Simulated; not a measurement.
# TlCuO2 (I-III-VI2 ordering on zincblende lattice): Wannier runs under varied settings, part 2 of 2

Which of these Wannier inputs for TlCuO2 (I-III-VI2 ordering on zincblende lattice) end well? Each is run as it stands.

Plane waves, PAW; the settings change from run to run, as each input shows; no spin polarisation; no spin-orbit coupling unless a run is so named. Earlier steps stand in the parts before.

### 3 Input 2

Input file input.yaml:

```yaml
crystal:
  lattice:
    - [3.6750162489, 0.0, 0.0]
    - [0.0, 3.6750162489, 0.0]
    - [0.0, 0.0, 4.2380925372]
  atoms:
    - { symbol: Cu, position: [0.0, 0.0, 0.0] }
    - { symbol: O, position: [0.0, 0.5, 0.1913245429] }
    - { symbol: Tl, position: [0.5, 0.5, 0.5] }
    - { symbol: O, position: [0.5, 0.0, 0.8086754571] }
kpoints:
  mp_grid: { grid: [6, 6, 6] }
  band_path:
    path:
      - [[0.0, 0.0, 0.0], [0.0, 0.5, 0.0], [0.5, 0.5, 1.100610689667e-32], [0.0, 0.0, 0.0], [1.406182752031e-50, 0.0, 0.5], [1.406182752031e-50, 0.5, 0.5], [0.5, 0.5, 0.5], [1.406182752031e-50, 0.0, 0.5]]
      - [[0.0, 0.5, 0.0], [1.406182752031e-50, 0.5, 0.5]]
      - [[0.5, 0.5, 1.100610689667e-32], [0.5, 0.5, 0.5]]
    npoints: 10
hamiltonian:
  xc: pbe
scf:
  occupations: { method: fermi_dirac, width: 0.02 }
  n_extra_bands: 6
output:
  forces: false
  stress: false
  eigenvalues: true
  wannier:
    kmesh: [4, 4, 4]
    projections: [{ species: Cu, l: d, shell: 3 }]
    minimise: true
    write_hr: true
    conv_tol: 1.0e-08
    max_iter: 1000
    disentanglement: { window: [-4.47, 23.29] }
  write_density: true
  write_potential: true
  elf: true
  volumetric_format: npy
```

Command:

```
> dft run input.yaml --threads 4 --pin off --max-ram 3686MiB --backend cpu --events-out ev --progress --plain --runs-dir out
```

The program printed:

```text
Warning: RAYON_NUM_THREADS=4 ignored (pool sized by the plan → 4); use --threads N
scf.n_extra_bands = 6 over 22 filled bands (N_el = 44.0): the run solves 28 bands
Engine: dft, aarch64-unknown-linux-gnu
Pseudopotentials: kind: paw
Pseudopotential: Cu, paw, valence charge 19, recommended cutoff 420 eV (normal), Cu.paw
Pseudopotential: O, paw, valence charge 6, recommended cutoff 420 eV (normal), O.paw
Pseudopotential: Tl, paw, valence charge 13, recommended cutoff 420 eV (normal), Tl.paw
Functional definition: PBE
  parameter kappa = 0.804
  parameter beta = 0.06672455060314922
  exchange = pbe_x(kappa = kappa, mu = beta*pi^2/3)
  correlation = pbe_c(beta = beta)
Crystal: 4 atoms, lattice volume = 57.239 Å³
Basis set: ecut = 420 eV, 1119 PW (Γ)
Bands: 28, of which v1, the nominal top of the filled ones, is band 22 counted from 1 (21 counted from 0)
Symmetry: 8 space group operations
Space group: P-4m2 (ITA 115), of the structure as read, at distance tolerance 3.9e-5 Å
k-points: 40 of 216 (time reversal used)
Non-local potential: Cu, projectors of the file, l = 0: 3, l = 1: 2, l = 2: 3, l = 3: 1
Non-local potential: O, projectors of the file, l = 0: 2, l = 1: 2, l = 2: 1
Non-local potential: Tl, projectors of the file, l = 0: 2, l = 1: 2, l = 2: 2, l = 3: 1
PAW form: soft (Blöchl's): semilocal exchange-correlation on the pseudo side does not see the compensation charge
PAW one-centre angular grid: Cu, 590 points (default); XC on 64 Gauss nodes
PAW one-centre angular grid: O, 110 points (default); XC on 64 Gauss nodes
PAW one-centre angular grid: Tl, 590 points (default); XC on 64 Gauss nodes
Initial density: superposition of atomic densities (neutral atoms: chi_scale 0, normalization atom), corrected by the library's trained network
Initial wavefunctions: pseudopotential atomic-orbital guess
Functional: x = pbe(κ = 0.804, μ = 0.2195149727645171), c = pbe(β = 0.06672455060314922)
SCF iter   1: F=—  HF=-19200.943353 eV  |F-HF|=—  |Δ(HF+E_count)|=         —  Δρ=7.78e-3  dr2=1.52e-2  ethr=1.77e-3  ⟨swp⟩=5.5  Hψ=4604  notcnv=0
preconditioner: auto → LDOS  [metal: Δε(μ)=0.018 eV  Ē_g=12.744 eV  σ=0.020 eV  W_gap=0.21  n_scr=18 (ndim 8)  ℏωp=29.4 eV  f_vac=0.024  D(μ)=1.40/eV (n_scr^D=6)  β→1.0]
SCF iter   2: F=—  HF=-19200.945388 eV  |F-HF|=—  |Δ(HF+E_count)|=   2.04e-3  Δρ=7.80e-3  dr2=2.66e-2  ethr=3.45e-5  ⟨swp⟩=2.0  Hψ=2352  notcnv=0  defer=50
SCF iter   3: F=—  HF=-19200.942297 eV  |F-HF|=—  |Δ(HF+E_count)|=   3.09e-3  Δρ=5.03e-3  dr2=1.04e-2  ethr=3.45e-5  ⟨swp⟩=2.0  Hψ=2091  notcnv=0  defer=50
SCF iter   4: F=—  HF=-19200.941318 eV  |F-HF|=—  |Δ(HF+E_count)|=   9.79e-4  Δρ=2.55e-3  dr2=2.94e-3  ethr=2.37e-5  ⟨swp⟩=2.0  Hψ=1152  notcnv=0  defer=50
SCF iter   5: F=—  HF=-19200.940985 eV  |F-HF|=—  |Δ(HF+E_count)|=   3.32e-4  Δρ=9.17e-4  dr2=3.77e-4  ethr=6.69e-6  ⟨swp⟩=1.0  Hψ=1070  notcnv=0  defer=50
SCF iter   6: F=—  HF=-19200.940951 eV  |F-HF|=—  |Δ(HF+E_count)|=   3.47e-5  Δρ=1.30e-4  dr2=5.00e-6  ethr=8.56e-7  ⟨swp⟩=1.7  Hψ=1105  notcnv=0  defer=50
SCF iter   7: F=—  HF=-19200.940952 eV  |F-HF|=—  |Δ(HF+E_count)|=   1.07e-6  Δρ=6.44e-5  dr2=1.94e-6  ethr=1.14e-8  ⟨swp⟩=2.0  Hψ=1501  notcnv=0  defer=50
SCF iter   8: F=-19200.940952 eV  HF=-19200.940952 eV  |F-HF|=6.25e-8  |Δ(HF+E_count)|=   1.49e-7  Δρ=1.37e-5  dr2=8.60e-8  ethr=2.27e-10  ⟨swp⟩=5.0  Hψ=2959  notcnv=0
SCF 1 converged in 8 iterations: F = -19200.940952 eV  dr2 = 8.60e-8
NSCF: frozen V_eff on 93 k-points
NSCF: frozen V_eff on 21 k-points
the Wannier pass solved 21 of the 64 points of its mesh, and has the states at the others by symmetry: states obtained by the crystal's operations at points that were solved too leave a residual of 2.11e-12 eV (read by the count's bands and the next), within 8.33e-6 eV
NSCF: frozen V_eff on 21 k-points
the Wannier pass solved 21 of the 64 points of its mesh, and has the states at the others by symmetry: states obtained by the crystal's operations at points that were solved too leave a residual of 2.11e-12 eV (read by the count's bands and the next), within 8.33e-6 eV
NSCF: frozen V_eff on 21 k-points
the Wannier pass solved 21 of the 64 points of its mesh, and has the states at the others by symmetry: states obtained by the crystal's operations at points that were solved too leave a residual of 2.13e-12 eV (read by the count's bands and the next), within 8.33e-6 eV
SCF converged after 8 iterations
Free energy (F): -19200.940952 eV
Harris-Foulkes:  -19200.940952 eV  (|F-HF|=6.25e-8)
Internal energy: -19200.938686 eV  (E = F + TS)
E sigma→0 (E₀):  -19200.939819 eV
Entropy (-TS):   -0.002266 eV (-0.567 meV/atom)
Fermi energy:    10.006045 eV
--- Per-component energies (eV) ---
  E_band       = -448.338500
  E_kinetic    = 983.387005
  E_local      = -6839.956982  (includes V_loc(G=0)·N_el)
  E_nonlocal   = 812.766262
  E_hartree    = 2924.373334
  E_xc         = -462.646276
  E_vxc        = -439.599987  (∫ρ·V_xc dr)
  E_paw        = -12153.796537  (= ΣΔE_a)
  E_vpaw       = -813.712348  (= ΣTr[D̂ρ^β])
  E_aug_tail   = 0.005036  (compensation charges beyond the density's cutoff)
  E_ewald      = -4465.070526
  E_smearing   = -0.002266  (= −TS)
  E_closure    = -0.000000  (closes the sum)
  Σ components = -19200.940952   (vs F -19200.940952, Δ=0.00e0)
--- Band table (eV; the first three rows and the last of 40) ---
  k-point 0: bands = ["-101.5117", "-58.9914", "-58.9914", "-58.7456", "-9.0653", "-8.3211", "-1.2424", "-1.2424", "-1.2297", "-1.0236", "-0.8964", "3.9876", "5.1583", "5.1583", "6.0534", "6.6787", "6.6787", "7.3262", "8.3082", "8.8738", "9.7843", "9.7843", "9.9419", "14.1081", "15.2702", "18.5972", "18.5972", "20.2049"]
  k-point 1: bands = ["-101.5117", "-58.9914", "-58.9914", "-58.7457", "-9.0175", "-8.3480", "-1.2599", "-1.2599", "-1.2226", "-1.0588", "-0.8954", "3.6886", "5.2053", "5.2053", "6.0812", "6.6997", "6.6997", "7.7493", "8.3060", "8.8995", "9.7691", "9.7691", "10.0417", "13.8128", "15.4517", "18.4390", "18.4390", "19.9788"]
  k-point 2: bands = ["-101.5117", "-58.9914", "-58.9914", "-58.7457", "-8.9031", "-8.4207", "-1.2943", "-1.2943", "-1.2356", "-1.1012", "-0.8934", "3.2319", "5.2966", "5.2966", "6.0942", "6.7499", "6.7499", "8.3015", "8.4889", "8.9444", "9.7332", "9.7332", "10.4228", "13.0313", "15.9822", "18.1384", "18.1384", "18.4464"]
  k-point 39: bands = ["-101.5118", "-58.9920", "-58.9920", "-58.7456", "-8.4693", "-8.4693", "-1.2436", "-0.9654", "-0.8787", "-0.6823", "-0.6823", "3.6121", "4.4387", "4.4504", "5.3834", "5.5347", "5.5347", "8.5037", "8.5262", "8.5262", "9.1210", "9.4482", "11.7489", "15.3176", "15.3176", "16.6166", "17.7652", "18.1572"]
Wannier search: line search 1 of at most 1000: gauge-dependent spread (as the search counts it) 0.0009867 Å², largest recent change 4.8e-5 Å² and fall left 5.5e-11 Å² against conv_tol 1.0e-8 Å², 0 stops escaped
```

It took 7 s on 4 threads of Arm Neoverse V1, shared host; peak memory 0.41 GiB.

The windows are typed on the program's own energy scale, on which the last band filled by count tops at 10.04 eV (the bands overlap, so it is not filled everywhere).

The head of wannier.spreads.toml:

```toml
omega_i_ang2 = 1.7635048456402842
omega_d_ang2 = 0.00005423609585144696
omega_od_ang2 = 0.0006831517313399958
omega_total_ang2 = 1.7642422334674757
least_projectability = 0.9158699615338306
b_vectors_match_mmn = true
n_iter = 28
converged = true
rejected_fitted_steps = 0
dis_converged = true
dis_n_iter = 304
dis_n_moved = 0
```

The functions (centres in Å, on-site energies from the highest level of the last filled band):

| n | x | y | z | spread (Å²) | on-site (eV) | nearest atoms | distance (Å) |
| --- | --- | --- | --- | --- | --- | --- | --- |
| 1 | -0.005 | 0.000 | 0.001 | 0.350 | -1.405 | Cu1 | 0.01 |
| 2 | 0.005 | 0.000 | 0.001 | 0.350 | -1.405 | Cu1 | 0.01 |
| 3 | 0.000 | -0.005 | -0.001 | 0.350 | -1.405 | Cu1 | 0.01 |
| 4 | 0.000 | 0.005 | -0.001 | 0.350 | -1.405 | Cu1 | 0.01 |
| 5 | 0.000 | 0.000 | 0.000 | 0.366 | -1.709 | Cu1 | 0.00 |


### 4 Input 3

input.yaml, as its differences from that of step 3:

```diff
@@ -29,3 +29,3 @@
     kmesh: [4, 4, 4]
-    projections: [{ species: Cu, l: d, shell: 3 }]
+    projections: [{ species: Cu, l: d, shell: 3 }, { species: O, l: p, shell: 2 }]
     minimise: true
@@ -34,6 +34,2 @@
     max_iter: 1000
-    disentanglement: { window: [-4.47, 23.29] }
-  write_density: true
-  write_potential: true
-  elf: true
-  volumetric_format: npy
+    stability_check: false
```

Command:

```
> dft run input.yaml --threads 4 --pin off --max-ram 3686MiB --backend cpu --events-out ev --progress --plain --runs-dir out
```

The program printed, cut to the lines that bear on the results:

```text
Warning: RAYON_NUM_THREADS=4 ignored (pool sized by the plan → 4); use --threads N
scf.n_extra_bands = 6 over 22 filled bands (N_el = 44.0): the run solves 28 bands
[...]
[... 5 set-up lines as earlier in the session ...]
[...]
Crystal: 4 atoms, lattice volume = 57.239 Å³
Basis set: ecut = 420 eV, 1119 PW (Γ)
Bands: 28, of which v1, the nominal top of the filled ones, is band 22 counted from 1 (21 counted from 0)
[... 2 set-up lines as earlier in the session ...]
k-points: 40 of 216 (time reversal used)
[...]
NSCF: frozen V_eff on 93 k-points
NSCF: frozen V_eff on 21 k-points
the Wannier pass solved 21 of the 64 points of its mesh, and has the states at the others by symmetry: states obtained by the crystal's operations at points that were solved too leave a residual of 2.09e-12 eV (read by the count's bands and the next), within 8.33e-6 eV
NSCF: frozen V_eff on 21 k-points
the Wannier pass solved 21 of the 64 points of its mesh, and has the states at the others by symmetry: states obtained by the crystal's operations at points that were solved too leave a residual of 2.12e-12 eV (read by the count's bands and the next), within 8.33e-6 eV
SCF converged after 8 iterations
Free energy (F): -19200.940952 eV
[...]
E sigma→0 (E₀):  -19200.939819 eV
Entropy (-TS):   -0.002266 eV (-0.567 meV/atom)
Fermi energy:    10.006045 eV
[...]
--- Band table (eV; the first three rows and the last of 40) ---
[... band rows left out ...]
[...]
Wannier search: line search 1 of at most 1000: gauge-dependent spread (as the search counts it) 0.8260527 Å², largest recent change 1.7e-1 Å² against conv_tol 1.0e-8 Å², 0 stops escaped
```

It took 5.6 s on 4 threads of Arm Neoverse V1, shared host; peak memory 0.4 GiB.

wannier.win names the bands that the functions span: 12-17, combinations of 18-23 (counted from 1; 22 are filled by count, though the bands overlap). Combinations are drawn from entangled bands, so such a model needn't follow any one band.

The head of wannier.spreads.toml:

```toml
omega_i_ang2 = 11.771611948815448
omega_d_ang2 = 0.015497786918374416
omega_od_ang2 = 0.7360897678426366
omega_total_ang2 = 12.523199503576459
least_projectability = 0.5506615586392601
b_vectors_match_mmn = true
n_iter = 26
converged = true
```

The functions (centres in Å, on-site energies from the highest level of the last filled band):

```
 n      x      y       z  spread (Å²)  on-site (eV)  nearest atoms  distance (Å)
 1  0.000  0.000   0.000        0.518        -1.582            Cu1          0.00
 2  0.000  0.000   0.053        0.706        -1.496            Cu1          0.05
 3  0.000  0.000  -0.053        0.706        -1.496            Cu1          0.05
 4  0.000  0.000   0.000        0.968        -1.410            Cu1          0.00
 5  0.000  0.000   0.000        0.550        -1.771            Cu1          0.00
 6  0.000  1.838   0.986        1.557        -4.176             O2          0.18
 7  0.000  1.838   1.047        1.811        -4.508             O2          0.24
 8  0.000  1.838   0.823        1.170        -4.296             O2          0.01
 9  1.838  0.000   3.252        1.557        -4.176             O4          0.18
10  1.838  0.000   3.415        1.170        -4.296             O4          0.01
11  1.838  0.000   3.191        1.811        -4.508             O4          0.24
```

Along the path each interpolated band stays within 0.08, 0.02, 0.01, 0.07, 0.10, 0.12, 0.21, 0.08, 0.31, 0.15, 0.33 eV of the nearest computed level, from the lowest band up.

### 5 Summary

The summary covers parts 1 to 2.

| input | settings | ended | result | time |
| --- | --- | --- | --- | --- |
| 1 | PBE, 11 functions, 4×4×4, window -7.13 to 22.38 eV, frozen 4.68 to 10.95 eV | converged | spread 15.03 Å² | 7.4 s |
| 2 | PBE, 5 functions, 4×4×4, window -4.47 to 23.29 eV | converged | spread 1.76 Å² | 7 s |
| 3 | PBE, 11 functions, 4×4×4 | converged | spread 12.52 Å² | 5.6 s |

**Reading.** 3 converged. Over the sound inputs the mean spread of a function spans 0.35 to 1.37 Å². These values shouldn't be quoted for the material: the settings weren't chosen for accuracy.
